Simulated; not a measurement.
# An O vacancy in cuprite Ag2O, 47 atoms, charge +2, part 2 of 2

PAW. Earlier steps stand in the parts before.

### Step 4. Nudged elastic band for the jump

in.yaml reads:

```yaml
crystal:
  lattice:
    - [9.414896, 0.000000, 0.000000]
    - [0.000000, 9.414896, 0.000000]
    - [0.000000, 0.000000, 9.414896]
  atoms:
    - { symbol: Ag, position: [0.137888, 0.135008, 0.136914] }
    - { symbol: Ag, position: [0.129773, 0.130248, 0.618037] }
    - { symbol: Ag, position: [0.129807, 0.618938, 0.129780] }
    - { symbol: Ag, position: [0.107822, 0.627133, 0.627178] }
    - { symbol: Ag, position: [0.617412, 0.131686, 0.131244] }
    - { symbol: Ag, position: [0.628895, 0.107244, 0.630256] }
    - { symbol: Ag, position: [0.627854, 0.629008, 0.108493] }
    - { symbol: Ag, position: [0.602545, 0.605509, 0.608636] }
    - { symbol: Ag, position: [0.384595, 0.386095, 0.133111] }
    - { symbol: Ag, position: [0.394318, 0.398985, 0.604350] }
    - { symbol: Ag, position: [0.376841, 0.868469, 0.128060] }
    - { symbol: Ag, position: [0.369605, 0.866827, 0.621279] }
    - { symbol: Ag, position: [0.866677, 0.377076, 0.129496] }
    - { symbol: Ag, position: [0.867268, 0.367692, 0.623441] }
    - { symbol: Ag, position: [0.883145, 0.880696, 0.128610] }
    - { symbol: Ag, position: [0.870156, 0.870045, 0.621509] }
    - { symbol: Ag, position: [0.384881, 0.135263, 0.385843] }
    - { symbol: Ag, position: [0.377337, 0.128197, 0.867775] }
    - { symbol: Ag, position: [0.396940, 0.609155, 0.399577] }
    - { symbol: Ag, position: [0.369877, 0.621600, 0.864968] }
    - { symbol: Ag, position: [0.866341, 0.128889, 0.377821] }
    - { symbol: Ag, position: [0.883462, 0.126558, 0.883396] }
    - { symbol: Ag, position: [0.865683, 0.621355, 0.369102] }
    - { symbol: Ag, position: [0.870714, 0.620211, 0.871216] }
    - { symbol: Ag, position: [0.132147, 0.384885, 0.384947] }
    - { symbol: Ag, position: [0.128411, 0.375664, 0.867962] }
    - { symbol: Ag, position: [0.127783, 0.868235, 0.376088] }
    - { symbol: Ag, position: [0.128212, 0.880212, 0.881643] }
    - { symbol: Ag, position: [0.604190, 0.400560, 0.397551] }
    - { symbol: Ag, position: [0.623148, 0.369196, 0.868867] }
    - { symbol: Ag, position: [0.622016, 0.868732, 0.370025] }
    - { symbol: Ag, position: [0.622088, 0.870213, 0.870761] }
    - { symbol: O, position: [0.013288, 0.009828, 0.012404] }
    - { symbol: O, position: [0.999513, 0.000154, 0.498301] }
    - { symbol: O, position: [0.000457, 0.497086, 0.000938] }
    - { symbol: O, position: [0.988544, 0.498625, 0.499527] }
    - { symbol: O, position: [0.499442, 0.000553, 0.000394] }
    - { symbol: O, position: [0.499258, 0.991973, 0.500087] }
    - { symbol: O, position: [0.499488, 0.500371, 0.990130] }
    - { symbol: O, position: [0.261366, 0.262585, 0.261488] }
    - { symbol: O, position: [0.261104, 0.260107, 0.735696] }
    - { symbol: O, position: [0.260647, 0.736535, 0.260161] }
    - { symbol: O, position: [0.238508, 0.749608, 0.748626] }
    - { symbol: O, position: [0.734310, 0.262169, 0.262734] }
    - { symbol: O, position: [0.751000, 0.237575, 0.752714] }
    - { symbol: O, position: [0.749495, 0.751090, 0.239449] }
    - { symbol: O, position: [0.739462, 0.738076, 0.739553] }
  symmetry: { detect: false }
kpoints:
  mp_grid: { grid: [1, 1, 1], shift: [0.25, 0.25, 0.25] }
hamiltonian:
  xc: pbesol
total_charge: 2
scf:
  occupations: { method: fermi_dirac, width: 0.01 }
neb:
  images: 5
  f_tol: 0.06
  max_iterations: 90
  relax_end_points: true
  final_atoms:
    - { symbol: Ag, position: [0.137888, 0.135008, 0.136914] }
    - { symbol: Ag, position: [0.129773, 0.130248, 0.618037] }
    - { symbol: Ag, position: [0.129807, 0.618938, 0.129780] }
    - { symbol: Ag, position: [0.107822, 0.627133, 0.627178] }
    - { symbol: Ag, position: [0.617412, 0.131686, 0.131244] }
    - { symbol: Ag, position: [0.628895, 0.107244, 0.630256] }
    - { symbol: Ag, position: [0.627854, 0.629008, 0.108493] }
    - { symbol: Ag, position: [0.602545, 0.605509, 0.608636] }
    - { symbol: Ag, position: [0.384595, 0.386095, 0.133111] }
    - { symbol: Ag, position: [0.394318, 0.398985, 0.604350] }
    - { symbol: Ag, position: [0.376841, 0.868469, 0.128060] }
    - { symbol: Ag, position: [0.369605, 0.866827, 0.621279] }
    - { symbol: Ag, position: [0.866677, 0.377076, 0.129496] }
    - { symbol: Ag, position: [0.867268, 0.367692, 0.623441] }
    - { symbol: Ag, position: [0.883145, 0.880696, 0.128610] }
    - { symbol: Ag, position: [0.870156, 0.870045, 0.621509] }
    - { symbol: Ag, position: [0.384881, 0.135263, 0.385843] }
    - { symbol: Ag, position: [0.377337, 0.128197, 0.867775] }
    - { symbol: Ag, position: [0.396940, 0.609155, 0.399577] }
    - { symbol: Ag, position: [0.369877, 0.621600, 0.864968] }
    - { symbol: Ag, position: [0.866341, 0.128889, 0.377821] }
    - { symbol: Ag, position: [0.883462, 0.126558, 0.883396] }
    - { symbol: Ag, position: [0.865683, 0.621355, 0.369102] }
    - { symbol: Ag, position: [0.870714, 0.620211, 0.871216] }
    - { symbol: Ag, position: [0.132147, 0.384885, 0.384947] }
    - { symbol: Ag, position: [0.128411, 0.375664, 0.867962] }
    - { symbol: Ag, position: [0.127783, 0.868235, 0.376088] }
    - { symbol: Ag, position: [0.128212, 0.880212, 0.881643] }
    - { symbol: Ag, position: [0.604190, 0.400560, 0.397551] }
    - { symbol: Ag, position: [0.623148, 0.369196, 0.868867] }
    - { symbol: Ag, position: [0.622016, 0.868732, 0.370025] }
    - { symbol: Ag, position: [0.622088, 0.870213, 0.870761] }
    - { symbol: O, position: [0.013288, 0.009828, 0.012404] }
    - { symbol: O, position: [0.999513, 0.000154, 0.498301] }
    - { symbol: O, position: [0.000457, 0.497086, 0.000938] }
    - { symbol: O, position: [0.988544, 0.498625, 0.499527] }
    - { symbol: O, position: [0.499442, 0.000553, 0.000394] }
    - { symbol: O, position: [0.499258, 0.991973, 0.500087] }
    - { symbol: O, position: [0.499488, 0.500371, 0.990130] }
    - { symbol: O, position: [0.261366, 0.262585, 0.261488] }
    - { symbol: O, position: [0.261104, 0.260107, 0.735696] }
    - { symbol: O, position: [0.260647, 0.736535, 0.260161] }
    - { symbol: O, position: [0.238508, 0.749608, 0.748626] }
    - { symbol: O, position: [0.500000, 0.500000, 0.500000] }
    - { symbol: O, position: [0.751000, 0.237575, 0.752714] }
    - { symbol: O, position: [0.749495, 0.751090, 0.239449] }
    - { symbol: O, position: [0.739462, 0.738076, 0.739553] }
```

Launch:

```console
> dft run in.yaml --threads 8 --pin off --max-ram 118750MiB --runs-dir r --events-out ev --progress --plain --backend cuda --devices 0, --max-vram 170GiB
```

What it wrote:

```text
Pseudopotentials: kind: paw
Functional definition: PBEsol
  exchange = pbesol_x
  correlation = pbesol_c
parallel-image band execution: 3 concurrent image workers
NEB image 0
Crystal: 47 atoms, lattice volume = 834.539 Å³
Basis set: ecut = 420 eV, 16279 PW (Γ), exchange–correlation on 128×128×128 points (8 copies of the dense FFT grid, shifted against one another)
Bands: 418, of which v1, the nominal top of the filled ones, is band 348 counted from 1 (347 counted from 0)
Symmetry: 1 space group operations
k-points: 1
Non-local potential: Ag, projectors of the file, l = 0: 3, l = 1: 2, l = 2: 2, l = 3: 1
Non-local potential: O, projectors of the file, l = 0: 2, l = 1: 2, l = 2: 1
PAW form: soft (Blöchl's): semilocal exchange-correlation on the pseudo side does not see the compensation charge
PAW frozen core: Ag, regenerated for the run's functional, and the local potential with it (the file was generated under x = pbe(κ = 0.804, μ = 0.2195149727645171), c = pbe(β = 0.06672455060314922))
PAW frozen core: O, regenerated for the run's functional, and the local potential with it (the file was generated under x = pbe(κ = 0.804, μ = 0.2195149727645171), c = pbe(β = 0.06672455060314922))
PAW one-centre angular grid: Ag, 590 points (default); XC on 64 Gauss nodes
PAW one-centre angular grid: O, 110 points (default); XC on 64 Gauss nodes
Initial density: superposition of atomic densities (neutral atoms scaled as one to the charged cell's electrons: chi_scale 0, normalization atom), corrected by the library's trained network
Initial wavefunctions: pseudopotential atomic-orbital guess
Functional: x = pbesol(κ = 0.804, μ = 0.12345679012345678), c = pbesol(β = 0.046)
SCF iter   1: F=—  HF=-249109.182557 eV  |F-HF|=—  |Δ(HF+E_count)|=         —  Δρ=1.74e-2  dr2=2.47e0  ethr=1.77e-3  ⟨swp⟩=5.0  Hψ=1244  notcnv=0  defer=36
preconditioner: auto → Resta (q_TF=auto, 2.647 Å⁻¹)  ε∞=8.4  [insulator: Δε(μ)=0.292 eV  Ē_g=9.930 eV  σ=0.010 eV  W_gap=1.00  n_scr=250 (ndim 8)  ℏωp=27.0 eV  f_vac=0.035  D(μ)=0.00/eV (n_scr^D=0)  ε∞_Penn≈8.4]
SCF iter   2: F=—  HF=-249108.692099 eV  |F-HF|=—  |Δ(HF+E_count)|=   4.90e-1  Δρ=5.41e-3  dr2=1.35e-1  ethr=3.55e-4  ⟨swp⟩=2.0  Hψ=709  notcnv=0  defer=62
[... 8 lines of SCF cycles left out ...]
SCF iter  11: F=—  HF=-249108.692342 eV  |F-HF|=—  |Δ(HF+E_count)|=   6.27e-8  Δρ=4.25e-6  dr2=2.07e-7  ethr=1.77e-10  ⟨swp⟩=2.0  Hψ=565  notcnv=0  defer=62
SCF iter  12: F=-249108.692342 eV  HF=-249108.692342 eV  |F-HF|=3.00e-8  |Δ(HF+E_count)|=   2.44e-8  Δρ=2.39e-6  dr2=7.56e-8  ethr=1.44e-11  ⟨swp⟩=3.0  Hψ=1117  notcnv=0
SCF 1 converged in 12 iterations: F = -249108.692342 eV  dr2 = 7.56e-8
NSCF: frozen V_eff on 1 k-points
NEB image 6
[... 7 lines left out ...]
NSCF: frozen V_eff on 1 k-points
NEB end point (image 0): max|allowed force component| = 1.698e-2 eV/Å (the criterion of neb.relax_end_points is 1.200e-2)
NEB end point (image 6): max|allowed force component| = 9.291e0 eV/Å (the criterion of neb.relax_end_points is 1.200e-2)
NEB image 0, for its relaxation
[... 2 lines left out ...]
[... from here the SCF cycle lines were not kept, up to the last twenty ...]
[... 1 line left out ...]
NEB image 0, for its relaxation
NEB image 0, for its relaxation
[... 1 line left out ...]
NEB image 0, for its relaxation
NEB image 0, for its relaxation
[... 1 line left out ...]
NEB image 0
[... 1 line left out ...]
NSCF: frozen V_eff on 1 k-points
NEB end point (image 0): relaxed in 38 SCF iterations, 0.001964 eV lower, largest move of an atom 0.042 Å; not tested for a saddle point
NEB image 6, for its relaxation
[... 1 line left out ...]
NEB image 6, for its relaxation
[... 1 line left out ...]
NEB image 6, for its relaxation
[... 1 line left out ...]
NEB image 6, for its relaxation
[... 1 line left out ...]
NEB image 6, for its relaxation
[... 1 line left out ...]
NEB image 6, for its relaxation
[... 1 line left out ...]
NEB image 6, for its relaxation
[... 1 line left out ...]
NEB image 6, for its relaxation
[... 1 line left out ...]
NEB image 6, for its relaxation
[... 32 lines left out ...]
--- Per-component energies (eV) ---
  E_band       = -10803.605330
  E_kinetic    = 19388.054697
  E_local      = -93790.945344  (includes V_loc(G=0)·N_el)
  E_nonlocal   = 3409.066535
  E_hartree    = 41344.254107
  E_xc         = -6888.559829
  E_vxc        = -8792.477891  (∫ρ·V_xc dr)
  E_paw        = -124998.356156  (= ΣΔE_a)
  E_vpaw       = -13705.853083  (= ΣTr[D̂ρ^β])
  E_aug_tail   = 0.045305  (compensation charges beyond the density's cutoff)
  E_ewald      = -87581.315343
  E_core_change = 10.856968  (= ΣΔE_core)
  E_smearing   = -0.000117  (= −TS)
  E_closure    = 0.000000  (closes the sum)
  E_deformation_potential = 33.022561  (in the stress; not in F)
  Σ components = -249106.899176   (vs F -249106.899176, Δ=0.00e0)
--- Forces (eV/Å), atoms counted from 1 ---
  atom   1  Ag    -0.00340353     0.00140419     0.00376159
  atom   2  Ag    -0.00054906    -0.00059535     0.00026804
[... 5 atoms left out ...]
  atom   8  Ag    -0.00709240     0.00286348     0.00543656
[... 1 atom left out ...]
  atom  10  Ag     0.00316273     0.00259035    -0.00395822
[... 2 atoms left out ...]
  atom  13  Ag    -0.00457004     0.01287000     0.00741991
  atom  14  Ag     0.00595140     0.00480424    -0.00466507
[... 2 atoms left out ...]
  atom  17  Ag     0.00157412     0.00468813     0.00183857
[... 1 atom left out ...]
  atom  19  Ag     0.00063708    -0.00708039     0.00870649
  atom  20  Ag     0.00446479     0.00001828    -0.00392512
[... 2 atoms left out ...]
  atom  23  Ag    -0.00925072    -0.00927613     0.00259000
[... 1 atom left out ...]
  atom  25  Ag    -0.00497297    -0.00496619     0.00230017
[... 3 atoms left out ...]
  atom  29  Ag     0.01225474    -0.00304692     0.01906531
[... 6 atoms left out ...]
  atom  36  O     -0.01038869    -0.01013248    -0.00317466
[... 3 atoms left out ...]
  atom  40  O      0.00691969     0.00229633     0.00932705
[... 3 atoms left out ...]
  atom  44  O     -0.00293159    -0.01078932    -0.01865848
[... 1 atom left out ...]
  atom  46  O      0.01003855     0.01573088    -0.01062047
[... 1 atom left out ...]
  max |Σ_I F_I| component: 4.39e-5 eV/Å
--- Band table (eV) ---
[... 1 line left out ...]
--- NEB band (7 images, 84 band iterations, 9553 SCF iterations, 135 more in tests of the images' electronic states and relaxations of end points) ---
  forward barrier  = 1.795130 eV
  backward barrier = 1.794608 eV
  lagrangian_above_aufbau_ev (what the smearing adds, to first order; not taken off the barriers): saddle image -0.000013 eV, end points -0.000002 and -0.000002 eV
  climbing image's point = of a kind that is not told: the force calls were inconclusive, a negative curvature could not be distinguished from the path's own, the only one lies far off the path, or fixed occupations may fill a level only in part (lowest curvatures found: -0.67 and 0.01 eV/Å²)
  energies are F+E_penalty+E_count in eV, relative to image 0
  image     s (Å)  Δ vs image 0  max|band force component| (eV/Å)
      0    0.0000      0.000000                                 —
      1    1.6537      0.109471                          2.895e-3
      2    3.3075      1.177090                          6.240e-3
  *   3    4.9613      1.795130                          1.870e-2
      4    6.6608      0.849018                          4.790e-2
      5    8.3601      0.012819                          2.883e-3
      6   10.0590      0.000522                                 —
  climbing-image geometry (image 3):
  cell:  # Å, volume = 834.5389 Å³
    - [9.414896, 0.0, 0.0]
    - [0.0, 9.414896, 0.0]
    - [0.0, 0.0, 9.414896]
  atoms:
    - { symbol: Ag, position: [0.07616868934007692, 0.15230330863353894, 0.13232519494450495] }
    - { symbol: Ag, position: [0.11651696495184025, 0.1259158744655991, 0.6325438498287852] }
[... 5 atoms left out ...]
    - { symbol: Ag, position: [0.6150704180320615, 0.5770392852635993, 0.6023437209824731] }
[... 1 atom left out ...]
    - { symbol: Ag, position: [0.3756962293268461, 0.40159424331475185, 0.6257962848020363] }
[... 3 atoms left out ...]
    - { symbol: Ag, position: [0.8922261834533872, 0.3898905854694784, 0.6412150741139431] }
[... 2 atoms left out ...]
    - { symbol: Ag, position: [0.3679283523762361, 0.1225423897845611, 0.34941280976566197] }
[... 1 atom left out ...]
    - { symbol: Ag, position: [0.38005997019549836, 0.6044006512866574, 0.4091793407724128] }
    - { symbol: Ag, position: [0.40689699720199524, 0.6177045934259173, 0.8721171938327522] }
[... 2 atoms left out ...]
    - { symbol: Ag, position: [0.9012682537222894, 0.6417327883073162, 0.3773218919513053] }
[... 1 atom left out ...]
    - { symbol: Ag, position: [0.13329579395228713, 0.40043179727967293, 0.39357767658811976] }
[... 3 atoms left out ...]
    - { symbol: Ag, position: [0.5663005333874331, 0.3491470030233767, 0.36158477972436964] }
[... 18 atoms left out; the next input holds them all, rounded ...]
```

It took 3.9 min on 1 × NVIDIA GB200 with 8 threads of Arm Neoverse-V2, shared host; peak host memory 2.4 GiB.

The converged band, image by image:

```
image  path (Å)  energy (eV)  O44: x      y  z (Å)
    0      0.00        0.000   6.925  2.461  2.467
    1      1.65        0.109   6.882  2.557  2.662
    2      3.31        1.177   7.418  3.341  3.718
    3      4.96        1.795   6.845  4.658  3.885
    4      6.66        0.849   5.496  4.741  4.237
    5      8.36        0.013   4.913  4.588  4.564
    6     10.06        0.001   4.849  4.587  4.595
```

At the highest image the nearest atoms to O44 are Ag29 at 2.10 Å, Ag23 at 2.17 Å, Ag8 at 2.21 Å, Ag13 at 2.57 Å, Ag14 at 2.83 Å.

The barrier read from these images is 1.80 eV, at the single k point (¼, ¼, ¼) in a cell of 47 atoms; the order of the top was left open.

### Step 5. HSE06 on the same atoms

in.yaml reads:

```yaml
crystal:
  lattice:
    - [9.414896, 0.000000, 0.000000]
    - [0.000000, 9.414896, 0.000000]
    - [0.000000, 0.000000, 9.414896]
  atoms:
    - { symbol: Ag, position: [0.076169, 0.152303, 0.132325] }
    - { symbol: Ag, position: [0.116517, 0.125916, 0.632544] }
    - { symbol: Ag, position: [0.111801, 0.609465, 0.142639] }
    - { symbol: Ag, position: [0.169234, 0.639275, 0.639835] }
    - { symbol: Ag, position: [0.635491, 0.128736, 0.153572] }
    - { symbol: Ag, position: [0.623136, 0.123151, 0.573907] }
    - { symbol: Ag, position: [0.634853, 0.603785, 0.130977] }
    - { symbol: Ag, position: [0.615070, 0.577039, 0.602344] }
    - { symbol: Ag, position: [0.364376, 0.364435, 0.129789] }
    - { symbol: Ag, position: [0.375696, 0.401594, 0.625796] }
    - { symbol: Ag, position: [0.381354, 0.863225, 0.120327] }
    - { symbol: Ag, position: [0.399092, 0.864786, 0.613510] }
    - { symbol: Ag, position: [0.836140, 0.365535, 0.199023] }
    - { symbol: Ag, position: [0.892226, 0.389891, 0.641215] }
    - { symbol: Ag, position: [0.863763, 0.900133, 0.110020] }
    - { symbol: Ag, position: [0.875234, 0.864554, 0.626021] }
    - { symbol: Ag, position: [0.367928, 0.122542, 0.349413] }
    - { symbol: Ag, position: [0.372794, 0.127244, 0.879581] }
    - { symbol: Ag, position: [0.380060, 0.604401, 0.409179] }
    - { symbol: Ag, position: [0.406897, 0.617705, 0.872117] }
    - { symbol: Ag, position: [0.849506, 0.103813, 0.351317] }
    - { symbol: Ag, position: [0.856817, 0.126017, 0.839794] }
    - { symbol: Ag, position: [0.901268, 0.641733, 0.377322] }
    - { symbol: Ag, position: [0.853897, 0.600145, 0.885693] }
    - { symbol: Ag, position: [0.133296, 0.400432, 0.393578] }
    - { symbol: Ag, position: [0.099169, 0.368164, 0.887289] }
    - { symbol: Ag, position: [0.128643, 0.862414, 0.377705] }
    - { symbol: Ag, position: [0.145352, 0.903759, 0.878210] }
    - { symbol: Ag, position: [0.566301, 0.349147, 0.361585] }
    - { symbol: Ag, position: [0.607477, 0.363869, 0.847784] }
    - { symbol: Ag, position: [0.635293, 0.869581, 0.343718] }
    - { symbol: Ag, position: [0.627650, 0.863542, 0.872389] }
    - { symbol: O, position: [0.988149, 0.021386, 0.979704] }
    - { symbol: O, position: [0.998352, 0.996685, 0.497007] }
    - { symbol: O, position: [0.969706, 0.479607, 0.032760] }
    - { symbol: O, position: [0.020940, 0.531075, 0.525303] }
    - { symbol: O, position: [0.508302, 0.001119, 0.001424] }
    - { symbol: O, position: [0.496387, 0.985566, 0.460900] }
    - { symbol: O, position: [0.505637, 0.475275, 0.005964] }
    - { symbol: O, position: [0.222644, 0.256816, 0.257898] }
    - { symbol: O, position: [0.243525, 0.258447, 0.756393] }
    - { symbol: O, position: [0.259602, 0.733675, 0.252430] }
    - { symbol: O, position: [0.284852, 0.768932, 0.772441] }
    - { symbol: O, position: [0.727004, 0.494732, 0.412649] }
    - { symbol: O, position: [0.732144, 0.250699, 0.710132] }
    - { symbol: O, position: [0.772577, 0.745294, 0.233021] }
    - { symbol: O, position: [0.744238, 0.727195, 0.740226] }
  symmetry: { detect: false }
kpoints:
  mp_grid: { grid: [1, 1, 1], shift: [0.25, 0.25, 0.25] }
hamiltonian:
  xc: hse06
total_charge: 2
scf:
  occupations: { method: fermi_dirac, width: 0.01 }
output:
  forces: true
  eigenvalues: true
  populations: true
  charged_corrections: { epsilon: 8.8 }
  eigenstates: { kpoints: [[0.25, 0.25, 0.25]], e_range: [-6.0, 6.0], localisation: true }
```

Launch:

```console
> dft run in.yaml --threads 8 --pin off --max-ram 118750MiB --runs-dir r --events-out ev --progress --plain --backend cuda --devices 0, --max-vram 170GiB
```

The log of this run was not kept. Its report gave:

```
                   item             value
            plane waves             16279
               k points                 1
                  bands               418
              electrons               696
         SCF iterations                38
   outer exchange loops                 3
       free energy (eV)      -251492.1902
E at zero smearing (eV)      -251492.1902
      Fermi energy (eV)            10.189
   largest force (eV/Å)  0.496 on atom 44
     monopole term (eV)             0.986
```

It took 18 s on 1 × NVIDIA GB200 with 8 threads of Arm Neoverse-V2, shared host; peak host memory 3.1 GiB.

The program warns that the k points sampled are too few to trust the gap.

Top filled level 9.880 eV, lowest empty level 10.498 eV: 0.62 eV apart at the single k point (¼, ¼, ¼). This point lies off Γ, so the spacing can exceed the gap by much.

Frontier states and how far they spread:

```
level (eV)  spin  filling  atoms sharing it  main element  its share  largest atom
     -0.46  both     2.00              29.2            Ag       0.66             –
     -0.41  both     2.00              29.7            Ag       0.67             –
     -0.30  both     2.00              19.3            Ag       0.69   Ag16 (0.16)
     -0.20  both     2.00              21.5            Ag       0.69   Ag32 (0.12)
     -0.13  both     2.00              21.9            Ag       0.66   Ag14 (0.11)
      0.00  both     2.00              30.5            Ag       0.68   Ag23 (0.10)
      0.62  both     0.00              20.4            Ag       0.70             –
      0.89  both     0.00              17.6            Ag       0.68    O44 (0.13)
```

### Step 6. Summary of results

This closing draws on all 2 parts.

| level | time | top filled to lowest empty (eV) |
| --- | --- | --- |
| PBEsol, relaxation | 4.9 s (GPU) | 0.20 |
| HSE06 | 16 s (GPU) | 0.45 |
| HSE06, at the band's top | 18 s (GPU) | 0.62 |

```
                   quantity                             value
                 relaxation  8 recorded steps, 1.64 eV gained
              largest shift                     0.35 Å (Ag29)
barrier forwards, backwards                     1.80, 1.79 eV
                       jump                       O by 3.65 Å
            band iterations                                84
    top less start by HSE06                           2.12 eV
```

**Reading.** The relaxation lowers the energy by 1.64 eV; the largest shift is 0.35 Å (Ag29). The PBEsol barrier is 1.80 eV forwards and 1.79 eV back, about 69 times kT at 300 K, without charge corrections. The cell's size and k points aren't converged for it. The program's check left the order of the top open. On the same two geometries HSE06 gives 2.12 eV. At the same k points, PBEsol gives a spacing 0.25 eV smaller than the 0.45 eV of HSE06. In a defect cell this spacing can involve defect levels, so it need not be the gap.
